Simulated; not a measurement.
# Ba2RuPt: one candidate structure, part 4 of 4

Where does Ba2RuPt go from the start given, layered alpha-NaFeO2 type (R-3m, No. 166)?

DFT PBE, scalar-relativistic, plane waves, PAW.

**5. Changing settings: mp_grid.grid [4, 4, 4]**


Contents of input.yaml:

```yaml
crystal:
  lattice:
    - [2.0388495777, 1.1771303525, 8.5101415868]
    - [-2.0388495777, 1.1771303525, 8.5101415868]
    - [0.0, -2.354260705, 8.5101415868]
  atoms:
    - { symbol: Ba, position: [0.2462553485, 0.2462553485, 0.2462553485] }
    - { symbol: Ba, position: [0.7537446515, 0.7537446515, 0.7537446515] }
    - { symbol: Ru, position: [0.0, 0.0, 0.0] }
    - { symbol: Pt, position: [0.5, 0.5, 0.5] }
basis:
  ecutwfc: 420
kpoints:
  mp_grid: { grid: [4, 4, 4] }
hamiltonian:
  xc: pbe
scf:
  occupations: { method: gaussian, width: 0.1 }
output:
  forces: true
  eigenvalues: true
  stress: true
relax:
  adjacent_minimum: "off"
  f_tol: 0.01
  max_steps: 80
  cell: { stress_tol: 0.05 }
```

The run is started by

```
$ dft run input.yaml --threads 1 --pin off --max-ram 2560MiB --backend cpu --events-out ev --progress --plain --runs-dir out
```

Log:

```text
Warning: RAYON_NUM_THREADS=1 ignored (pool sized by the plan → 1); use --threads N
The last accepted step is kept in <dir> (removed where the run ends without a failure and the disk answers)
basis.fft_grid_basis auto: the FFT boxes are laid along the combinations [[1, 0, -1], [0, 1, -1], [0, 0, 1]] of the cell's own vectors, 4.078, 4.078 and 8.830 Å long. The dense box has 30×30×60 points. Along the cell's own vectors, as sized, it would have 60×60×60, 4.00 times as many. Of the 12 symmetry operations that the crystal satisfies within crystal.symmetry.tolerance (time reversal apart; of a slab, those that keep its plane) the dense box along the cell's own vectors carries 12, and the one as laid loses 8 of those. basis.fft_grid_basis: typed keeps the cell's own vectors: state it where this run's energies or levels are differenced outside the engine with another run's, or held beside a run that keeps those vectors.
Engine: dft, x86_64-unknown-linux-gnu
Pseudopotentials: kind: paw
Pseudopotential: Ba, paw, valence charge 10, recommended cutoff 420 eV (normal), Ba.paw
Pseudopotential: Ru, paw, valence charge 16, recommended cutoff 420 eV (normal), Ru.paw
Pseudopotential: Pt, paw, valence charge 18, recommended cutoff 420 eV (normal), Pt.paw
Functional definition: PBE
  parameter kappa = 0.804
  parameter beta = 0.06672455060314922
  exchange = pbe_x(kappa = kappa, mu = beta*pi^2/3)
  correlation = pbe_c(beta = beta)
Crystal: 4 atoms, lattice volume = 122.546 Å³
Basis set: ecut = 420 eV, 2375 PW (Γ), FFT grids on a1−a3, a2−a3, a3, exchange–correlation on 60×60×120 points (8 copies of the dense FFT grid, shifted against one another)
Bands: 33, of which v1, the nominal top of the filled ones, is band 27 counted from 1 (26 counted from 0)
Symmetry: 12 space group operations
Space group: R-3m (ITA 166), of the structure as read, at distance tolerance 5.0e-5 Å
k-points: 13 of 64
Non-local potential: Ba, projectors of the file, l = 0: 3, l = 1: 2, l = 2: 2, l = 3: 2
Non-local potential: Ru, projectors of the file, l = 0: 3, l = 1: 2, l = 2: 2, l = 3: 1
Non-local potential: Pt, projectors of the file, l = 0: 3, l = 1: 2, l = 2: 2, l = 3: 1
PAW form: soft (Blöchl's): semilocal exchange-correlation on the pseudo side does not see the compensation charge
PAW one-centre angular grid: Ba, 194 points (default); XC on 64 Gauss nodes
PAW one-centre angular grid: Ru, 590 points (default); XC on 64 Gauss nodes
PAW one-centre angular grid: Pt, 590 points (default); XC on 64 Gauss nodes
Initial density: superposition of atomic densities (neutral atoms: chi_scale 0, normalization atom), corrected by the library's trained network
Initial wavefunctions: pseudopotential atomic-orbital guess
Functional: x = pbe(κ = 0.804, μ = 0.2195149727645171), c = pbe(β = 0.06672455060314922)
SCF iter   1: F=—  HF=-30299.270520 eV  |F-HF|=—  |Δ(HF+E_count)|=         —  Δρ=1.28e-2  dr2=3.70e-1  ethr=1.77e-3  ⟨swp⟩=7.5  Hψ=2050  notcnv=0
preconditioner: auto → Kerker (q_TF=auto, 2.380 Å⁻¹)  [metal: Δε(μ)=0.083 eV  Ē_g=7.393 eV  σ=0.100 eV  W_gap=0.39  n_scr=30 (ndim 8)  ℏωp=19.6 eV  f_vac=0.000  D(μ)=7.37/eV (n_scr^D=74)]
SCF iter   2: F=—  HF=-30299.250716 eV  |F-HF|=—  |Δ(HF+E_count)|=   1.98e-2  Δρ=4.81e-3  dr2=8.79e-2  ethr=6.85e-4  ⟨swp⟩=1.6  Hψ=541  notcnv=0
SCF iter   3: F=—  HF=-30299.245428 eV  |F-HF|=—  |Δ(HF+E_count)|=   5.29e-3  Δρ=9.70e-4  dr2=1.10e-2  ethr=1.63e-4  ⟨swp⟩=1.4  Hψ=421  notcnv=0
SCF iter   4: F=—  HF=-30299.244254 eV  |F-HF|=—  |Δ(HF+E_count)|=   1.17e-3  Δρ=5.20e-4  dr2=2.54e-3  ethr=2.03e-5  ⟨swp⟩=2.0  Hψ=482  notcnv=0
SCF iter   5: F=—  HF=-30299.243776 eV  |F-HF|=—  |Δ(HF+E_count)|=   4.78e-4  Δρ=1.91e-4  dr2=1.36e-4  ethr=4.71e-6  ⟨swp⟩=2.1  Hψ=741  notcnv=0
SCF iter   6: F=—  HF=-30299.243770 eV  |F-HF|=—  |Δ(HF+E_count)|=   6.68e-6  Δρ=1.07e-4  dr2=2.64e-5  ethr=2.53e-7  ⟨swp⟩=2.4  Hψ=767  notcnv=0
SCF iter   7: F=—  HF=-30299.243776 eV  |F-HF|=—  |Δ(HF+E_count)|=   6.50e-6  Δρ=2.19e-5  dr2=9.96e-7  ethr=4.90e-8  ⟨swp⟩=2.0  Hψ=480  notcnv=0  defer=1
SCF iter   8: F=—  HF=-30299.243776 eV  |F-HF|=—  |Δ(HF+E_count)|=   2.99e-7  Δρ=1.18e-5  dr2=2.73e-7  ethr=1.84e-9  ⟨swp⟩=2.0  Hψ=770  notcnv=0  defer=1
SCF iter   9: F=-30299.243776 eV  HF=-30299.243776 eV  |F-HF|=2.85e-9  |Δ(HF+E_count)|=   2.76e-9  Δρ=3.43e-6  dr2=1.78e-8  ethr=1.85e-10  ⟨swp⟩=9.8  Hψ=2100  notcnv=0
SCF 1 converged in 9 iterations: F = -30299.243776 eV  dr2 = 1.78e-8
relax step   1: F+E_penalty+E_count = -30299.24377631 eV  Δ(F+E_penalty+E_count) = +0.000e0 eV  max|allowed force component| = 1.526e-2 eV/Å  Δτ_max = 0.0000 Å  P = -0.262 GPa  Ω = 122.546 Å³  (9 SCF iters, dr2 threshold 1.00e-7 eV, accepted)
Crystal: 4 atoms, lattice volume = 121.505 Å³
Basis set: ecut = 420 eV, 2363 PW (Γ), FFT grids on a1−a3, a2−a3, a3, exchange–correlation on 60×60×120 points (8 copies of the dense FFT grid, shifted against one another)
Initial density: handed on by an earlier stage of this run
Initial wavefunctions: those handed on with the density
iter 1 solved again at ethr=1.42e-5 eV; its pass at ethr=3.10e-3 eV (dr2=7.65e-3 eV) is discarded
SCF iter   1: F=—  HF=-30299.245726 eV  |F-HF|=—  |Δ(HF+E_count)|=         —  Δρ=1.75e-3  dr2=8.27e-3  ethr=1.42e-5  ⟨swp⟩=2.1  Hψ=2114  notcnv=0
preconditioner: auto → Kerker (q_TF=auto, 2.383 Å⁻¹)  [metal: Δε(μ)=0.088 eV  Ē_g=7.372 eV  σ=0.100 eV  W_gap=0.44  n_scr=30 (ndim 8)  ℏωp=19.6 eV  f_vac=0.000  D(μ)=6.69/eV (n_scr^D=56)]
SCF iter   2: F=—  HF=-30299.245073 eV  |F-HF|=—  |Δ(HF+E_count)|=   6.53e-4  Δρ=7.21e-4  dr2=1.71e-3  ethr=1.42e-5  ⟨swp⟩=1.2  Hψ=431  notcnv=0
SCF iter   3: F=—  HF=-30299.244914 eV  |F-HF|=—  |Δ(HF+E_count)|=   1.59e-4  Δρ=1.56e-4  dr2=1.18e-4  ethr=3.17e-6  ⟨swp⟩=1.6  Hψ=439  notcnv=0
SCF iter   4: F=—  HF=-30299.244901 eV  |F-HF|=—  |Δ(HF+E_count)|=   1.34e-5  Δρ=4.79e-5  dr2=8.31e-6  ethr=2.18e-7  ⟨swp⟩=2.0  Hψ=522  notcnv=0
SCF iter   5: F=—  HF=-30299.244900 eV  |F-HF|=—  |Δ(HF+E_count)|=   9.90e-7  Δρ=1.93e-5  dr2=1.65e-6  ethr=1.54e-8  ⟨swp⟩=2.0  Hψ=622  notcnv=0
SCF iter   6: F=-30299.244900 eV  HF=-30299.244900 eV  |F-HF|=6.50e-8  |Δ(HF+E_count)|=   2.13e-7  Δρ=7.14e-6  dr2=1.41e-7  ethr=3.95e-10  ⟨swp⟩=4.3  Hψ=1843  notcnv=0
SCF 2 converged in 6 iterations: F = -30299.244900 eV  dr2 = 1.41e-7
relax step   2: F+E_penalty+E_count = -30299.24489953 eV  Δ(F+E_penalty+E_count) = -1.123e-3 eV  max|allowed force component| = 2.582e-2 eV/Å  Δτ_max = 0.0031 Å  P = -0.005 GPa  Ω = 121.505 Å³  energy of the carried Pulay correction = +9.925e-5 eV  (6 SCF iters, dr2 threshold 2.13e-7 eV, accepted)
Crystal: 4 atoms, lattice volume = 121.004 Å³
iter 1 solved again at ethr=3.16e-5 eV; its pass at ethr=3.10e-3 eV (dr2=1.71e-2 eV) is discarded
SCF iter   1: F=—  HF=-30299.246325 eV  |F-HF|=—  |Δ(HF+E_count)|=         —  Δρ=1.61e-3  dr2=1.69e-2  ethr=3.16e-5  ⟨swp⟩=1.1  Hψ=1727  notcnv=0
preconditioner: auto → Kerker (q_TF=auto, 2.385 Å⁻¹)  [metal: Δε(μ)=0.069 eV  Ē_g=7.374 eV  σ=0.100 eV  W_gap=0.37  n_scr=30 (ndim 8)  ℏωp=19.7 eV  f_vac=0.000  D(μ)=6.30/eV (n_scr^D=50)]
SCF iter   2: F=—  HF=-30299.245671 eV  |F-HF|=—  |Δ(HF+E_count)|=   6.54e-4  Δρ=7.97e-4  dr2=6.42e-3  ethr=3.12e-5  ⟨swp⟩=1.2  Hψ=431  notcnv=0
SCF iter   3: F=—  HF=-30299.245135 eV  |F-HF|=—  |Δ(HF+E_count)|=   5.36e-4  Δρ=2.25e-4  dr2=6.25e-4  ethr=1.19e-5  ⟨swp⟩=1.8  Hψ=440  notcnv=0
SCF iter   4: F=—  HF=-30299.245057 eV  |F-HF|=—  |Δ(HF+E_count)|=   7.74e-5  Δρ=1.06e-4  dr2=3.30e-5  ethr=1.16e-6  ⟨swp⟩=2.0  Hψ=445  notcnv=0
SCF iter   5: F=—  HF=-30299.245065 eV  |F-HF|=—  |Δ(HF+E_count)|=   7.86e-6  Δρ=4.12e-5  dr2=3.99e-6  ethr=6.11e-8  ⟨swp⟩=2.1  Hψ=762  notcnv=0
SCF iter   6: F=—  HF=-30299.245065 eV  |F-HF|=—  |Δ(HF+E_count)|=   2.59e-8  Δρ=1.67e-5  dr2=2.72e-7  ethr=7.38e-9  ⟨swp⟩=2.1  Hψ=714  notcnv=0
SCF iter   7: F=-30299.245065 eV  HF=-30299.245065 eV  |F-HF|=8.92e-9  |Δ(HF+E_count)|=   3.55e-8  Δρ=6.49e-6  dr2=4.11e-8  ethr=7.72e-11  ⟨swp⟩=7.0  Hψ=1980  notcnv=0
SCF 3 converged in 7 iterations: F = -30299.245065 eV  dr2 = 4.11e-8
relax step   3: F+E_penalty+E_count = -30299.24506535 eV  Δ(F+E_penalty+E_count) = -1.658e-4 eV  max|allowed force component| = 2.083e-2 eV/Å  Δτ_max = 0.0089 Å  P = +0.038 GPa  Ω = 121.004 Å³  energy of the carried Pulay correction = +1.474e-4 eV  (7 SCF iters, dr2 threshold 4.17e-8 eV, accepted)
Crystal: 4 atoms, lattice volume = 121.189 Å³
iter 1 solved again at ethr=6.39e-6 eV; its pass at ethr=3.10e-3 eV (dr2=3.45e-3 eV) is discarded
SCF iter   1: F=—  HF=-30299.245412 eV  |F-HF|=—  |Δ(HF+E_count)|=         —  Δρ=8.04e-4  dr2=3.40e-3  ethr=6.39e-6  ⟨swp⟩=1.1  Hψ=1713  notcnv=0
preconditioner: auto → Kerker (q_TF=auto, 2.384 Å⁻¹)  [metal: Δε(μ)=0.087 eV  Ē_g=7.384 eV  σ=0.100 eV  W_gap=0.44  n_scr=30 (ndim 8)  ℏωp=19.7 eV  f_vac=0.000  D(μ)=6.67/eV (n_scr^D=56)]
SCF iter   2: F=—  HF=-30299.245277 eV  |F-HF|=—  |Δ(HF+E_count)|=   1.35e-4  Δρ=3.53e-4  dr2=1.19e-3  ethr=6.30e-6  ⟨swp⟩=1.2  Hψ=432  notcnv=0
SCF iter   3: F=—  HF=-30299.245189 eV  |F-HF|=—  |Δ(HF+E_count)|=   8.87e-5  Δρ=1.26e-4  dr2=1.69e-4  ethr=2.21e-6  ⟨swp⟩=1.3  Hψ=433  notcnv=0
SCF iter   4: F=—  HF=-30299.245169 eV  |F-HF|=—  |Δ(HF+E_count)|=   1.99e-5  Δρ=4.83e-5  dr2=1.34e-5  ethr=3.12e-7  ⟨swp⟩=1.8  Hψ=471  notcnv=0
SCF iter   5: F=—  HF=-30299.245169 eV  |F-HF|=—  |Δ(HF+E_count)|=   6.07e-7  Δρ=1.82e-5  dr2=9.82e-7  ethr=2.47e-8  ⟨swp⟩=2.2  Hψ=751  notcnv=0
SCF iter   6: F=—  HF=-30299.245169 eV  |F-HF|=—  |Δ(HF+E_count)|=   1.98e-8  Δρ=5.70e-6  dr2=6.64e-8  ethr=1.82e-9  ⟨swp⟩=2.1  Hψ=642  notcnv=0
SCF iter   7: F=-30299.245169 eV  HF=-30299.245169 eV  |F-HF|=7.12e-9  |Δ(HF+E_count)|=   7.98e-9  Δρ=2.74e-6  dr2=1.24e-8  ethr=5.02e-11  ⟨swp⟩=6.8  Hψ=1889  notcnv=0
SCF 4 converged in 7 iterations: F = -30299.245169 eV  dr2 = 1.24e-8
relax step   4: F+E_penalty+E_count = -30299.24516932 eV  Δ(F+E_penalty+E_count) = -1.040e-4 eV  max|allowed force component| = 8.257e-4 eV/Å  Δτ_max = 0.0038 Å  P = +0.006 GPa  Ω = 121.189 Å³  energy of the carried Pulay correction = +1.296e-4 eV  (7 SCF iters, dr2 threshold 2.71e-8 eV, accepted)
Initial wavefunctions: pseudopotential atomic-orbital guess (no wavefunctions were taken with the density)
iter 1 solved again at ethr=6.74e-7 eV; its pass at ethr=3.10e-3 eV (dr2=3.64e-4 eV) is discarded
SCF iter   1: F=—  HF=-30299.245023 eV  |F-HF|=—  |Δ(HF+E_count)|=         —  Δρ=1.88e-5  dr2=8.73e-8  ethr=6.74e-7  ⟨swp⟩=3.8  Hψ=3020  notcnv=0
eigensolver tolerance schedule: the retry pair's looser diagonalisation over-reported the residual by 4170.89 of it (diagonalisation noise at 9.79 of the residual, at the tolerance the schedule requests for it); recorded, not acted on — ethr = c·dr2/N_el stays at c = 1.0e-1
preconditioner: auto → Kerker (q_TF=auto, 2.384 Å⁻¹)  [metal: Δε(μ)=0.086 eV  Ē_g=7.381 eV  σ=0.100 eV  W_gap=0.44  n_scr=30 (ndim 8)  ℏωp=19.7 eV  f_vac=0.000  D(μ)=6.58/eV (n_scr^D=56)]
SCF iter   2: F=—  HF=-30299.245028 eV  |F-HF|=—  |Δ(HF+E_count)|=   4.92e-6  Δρ=9.29e-6  dr2=2.10e-8  ethr=1.62e-10  ⟨swp⟩=3.6  Hψ=1075  notcnv=0
SCF iter   3: F=—  HF=-30299.245028 eV  |F-HF|=—  |Δ(HF+E_count)|=   1.02e-8  Δρ=2.96e-6  dr2=2.69e-9  ethr=3.89e-11  ⟨swp⟩=2.5  Hψ=669  notcnv=0
SCF iter   4: F=—  HF=-30299.245028 eV  |F-HF|=—  |Δ(HF+E_count)|=   1.88e-9  Δρ=3.78e-7  dr2=2.32e-10  ethr=4.98e-12  ⟨swp⟩=2.0  Hψ=767  notcnv=0
SCF iter   5: F=—  HF=-30299.245028 eV  |F-HF|=—  |Δ(HF+E_count)|=  5.46e-11  Δρ=2.58e-7  dr2=7.71e-11  ethr=1.00e-12  ⟨swp⟩=1.5  Hψ=435  notcnv=0
SCF iter   6: F=-30299.245028 eV  HF=-30299.245028 eV  |F-HF|=3.64e-12  |Δ(HF+E_count)|=  1.09e-11  Δρ=5.80e-8  dr2=6.64e-12  ethr=1.00e-12  ⟨swp⟩=5.4  Hψ=1673  notcnv=0
SCF 5 converged in 6 iterations: F = -30299.245028 eV  dr2 = 6.64e-12
relax step   5: F+E_penalty+E_count = -30299.24502753 eV  Δ(F+E_penalty+E_count) = +1.418e-4 eV  max|allowed force component| = 7.510e-4 eV/Å  Δτ_max = 0.0000 Å  P = +0.008 GPa  Ω = 121.189 Å³  stress off target by 1.72e-2 GPa  SCF on the basis re-selected at this cell (its energy is not comparable with the rows above)  (6 SCF iters)
basis re-selected at this cell: Δ(F+E_penalty+E_count) = +1.418e-4 eV, ΔP = +0.001 GPa vs the last step (what re-selecting the basis moved, of the pressure what is left beyond the Pulay correction that the steps carried, after the strain that the cell walked since its last selection, with what the two solves' SCF thresholds leave and, on support functions, any second-order correction that the steps lacked; it is no measure of the basis error at this ecutwfc). This SCF's stress stands 1.72e-2 GPa from its target on what of the cell is left free (relax.cell.stress_tol is 5.00e-2 GPa) and its largest allowed force component is 7.51e-4 eV/Å (relax.f_tol is 1.00e-2 eV/Å): within both
SCF converged after 6 iterations
Free energy (F): -30299.245028 eV
Harris-Foulkes:  -30299.245028 eV  (|F-HF|=3.64e-12)
Internal energy: -30299.212154 eV  (E = F + TS)
E sigma→0 (E₀):  -30299.228591 eV
Entropy (-TS):   -0.032874 eV (-8.218 meV/atom)
Fermi energy:    10.536289 eV
--- Per-component energies (eV) ---
  E_band       = -592.608473
  E_kinetic    = 1500.266157
  E_local      = -5306.748338  (includes V_loc(G=0)·N_el)
  E_nonlocal   = 666.226031
  E_hartree    = 1975.039044
  E_xc         = -787.526273
  E_vxc        = -811.838110  (∫ρ·V_xc dr)
  E_paw        = -23371.600218  (= ΣΔE_a)
  E_vpaw       = -590.592316  (= ΣTr[D̂ρ^β])
  E_aug_tail   = 0.000017  (compensation charges beyond the density's cutoff)
  E_ewald      = -4974.868573
  E_smearing   = -0.032874  (= −TS)
  E_closure    = -0.000000  (closes the sum)
  Σ components = -30299.245028   (vs F -30299.245028, Δ=0.00e0)
--- Forces (eV/Å), atoms counted from 1 ---
  atom   1  Ba    -0.00000000     0.00000000    -0.00075098
  atom   2  Ba     0.00000000     0.00000000     0.00075098
  atom   3  Ru     0.00000000    -0.00000000    -0.00000000
  atom   4  Pt    -0.00000000    -0.00000000    -0.00000000
  max |Σ_I F_I| component: 1.16e-18 eV/Å
--- Stress (GPa, compression-positive) ---
        0.002961       0.000000      -0.000000
        0.000000       0.002961       0.000000
       -0.000000       0.000000       0.017168
  P = ⅓ Tr σ = 0.0077 GPa (0.077 kbar)
--- Band table (eV; the first three rows and the last of 13) ---
  k-point 0: bands = ["-86.0455", "-60.3513", "-40.4172", "-40.2767", "-40.2767", "-30.4614", "-30.4614", "-30.3021", "-16.1772", "-16.1480", "-1.8054", "-1.3405", "-1.1498", "-1.1498", "-1.0737", "-1.0737", "7.2017", "8.2748", "8.7238", "8.7238", "8.8925", "8.8925", "9.4095", "10.1300", "10.1300", "10.2974", "10.3420", "10.3420", "10.5975", "13.6530", "13.6530", "14.5684", "15.6309"]
  k-point 1: bands = ["-86.0455", "-60.3512", "-40.4170", "-40.2781", "-40.2771", "-30.4650", "-30.4623", "-30.3016", "-16.1223", "-16.1059", "-1.6762", "-1.6074", "-1.5676", "-1.3447", "-1.2467", "-1.1991", "8.1396", "8.4021", "8.7731", "8.8506", "8.9502", "9.2124", "9.5325", "10.0484", "10.1240", "10.3017", "10.3301", "10.4537", "11.8394", "13.3291", "13.6258", "14.1180", "14.5826"]
  k-point 2: bands = ["-86.0455", "-60.3510", "-40.4168", "-40.2796", "-40.2775", "-30.4686", "-30.4633", "-30.3010", "-16.0647", "-16.0645", "-2.0804", "-2.0245", "-1.3968", "-1.3944", "-1.3343", "-1.3245", "8.2011", "8.6318", "8.9525", "9.0597", "9.2661", "9.5933", "9.8171", "9.8562", "10.0616", "10.2378", "10.8598", "11.4791", "11.8330", "11.9847", "13.4569", "13.5617", "14.7714"]
  k-point 12: bands = ["-86.0455", "-60.3513", "-40.4171", "-40.2767", "-40.2767", "-30.4614", "-30.4614", "-30.3021", "-16.1680", "-16.1574", "-1.6586", "-1.5068", "-1.1278", "-1.1278", "-1.0963", "-1.0963", "7.7955", "8.3024", "8.6567", "8.7977", "8.7977", "8.9178", "8.9178", "9.4497", "10.0555", "10.0555", "10.1980", "10.1980", "12.6387", "12.6471", "14.4341", "14.4341", "14.7729"]
--- Relaxed structure (4 steps of the walk, 4 accepted, 1 SCFs on fresh bases) ---
  F+E_penalty+E_count = -30299.24502753 eV   max|allowed force component| = 7.510e-4 eV/Å   (the final SCF, on the basis selected at the relaxed cell)
  cell:  # Å, volume = 121.1890 Å³
    - [2.0261673803516347, 1.1698082824692548, 8.521619118735014]
    - [-2.0261673803516347, 1.1698082824692548, 8.521619118735014]
    - [3.361729371179109e-34, -2.3396165649385097, 8.521619118735014]
  atoms:
    - { symbol: Ba, position: [0.24633519137194776, 0.24633519137194776, 0.24633519137194776] }
    - { symbol: Ba, position: [0.7536648086280524, 0.7536648086280524, 0.7536648086280524] }
    - { symbol: Ru, position: [-1.2740119085294661e-20, -1.2740119085294657e-20, -1.2740119085294661e-20] }
    - { symbol: Pt, position: [0.5000000000000001, 0.5000000000000001, 0.5000000000000001] }
```

Run time: 5.2 s. Hardware: 1 thread of AMD EPYC 9R45 (Zen 5), shared host; peak memory 0.48 GiB.

| run | ending | energy change | pressure (GPa) | gap (eV) | force (eV/Å) | cycles | time |
| --- | --- | --- | --- | --- | --- | --- | --- |
| step 4 | converged | 0 | 0.0 | 0.00 | 0.01 | - | 44 s |
| variant | converged | -13.6 meV/atom | 0.0 | 0.00 | 0.00 | - | 5.2 s |

Changing the k-point mesh moves the energy by -13.6 meV/atom, and the final volume goes from 122.22 to 121.19 Å³. Sampling errors of the energy have no fixed sign. Cost: 5.2 s against 44 s. The variant is not converged in its settings.

**6. Results**

What follows sums up all 4 parts. Changes of volume or cell count from the first structure of part 1.

Formation energies count from the elements, computed with the same settings in runs not shown here.

```
                          quantity                                                                        value
               cell (conventional)  a = 4.056 Å, b = 4.056 Å, c = 25.730 Å, α = 90.00°, β = 90.00°, γ = 120.00°
                       space group                                                               R-3m (No. 166)
                            volume                                                                30.56 Å³/atom
                   gap on the mesh                                                                 none (metal)
formation energy from the elements                                                               +0.403 eV/atom
```

In words: The space group stayed R-3m, and from the first guess the volume went from 25.38 to 30.56 Å³/atom. The formation energy of +0.40 eV/atom is positive, so the elements lie lower than this structure; another structure of the compound can lie lower. The runs treat Pt without spin-orbit coupling.
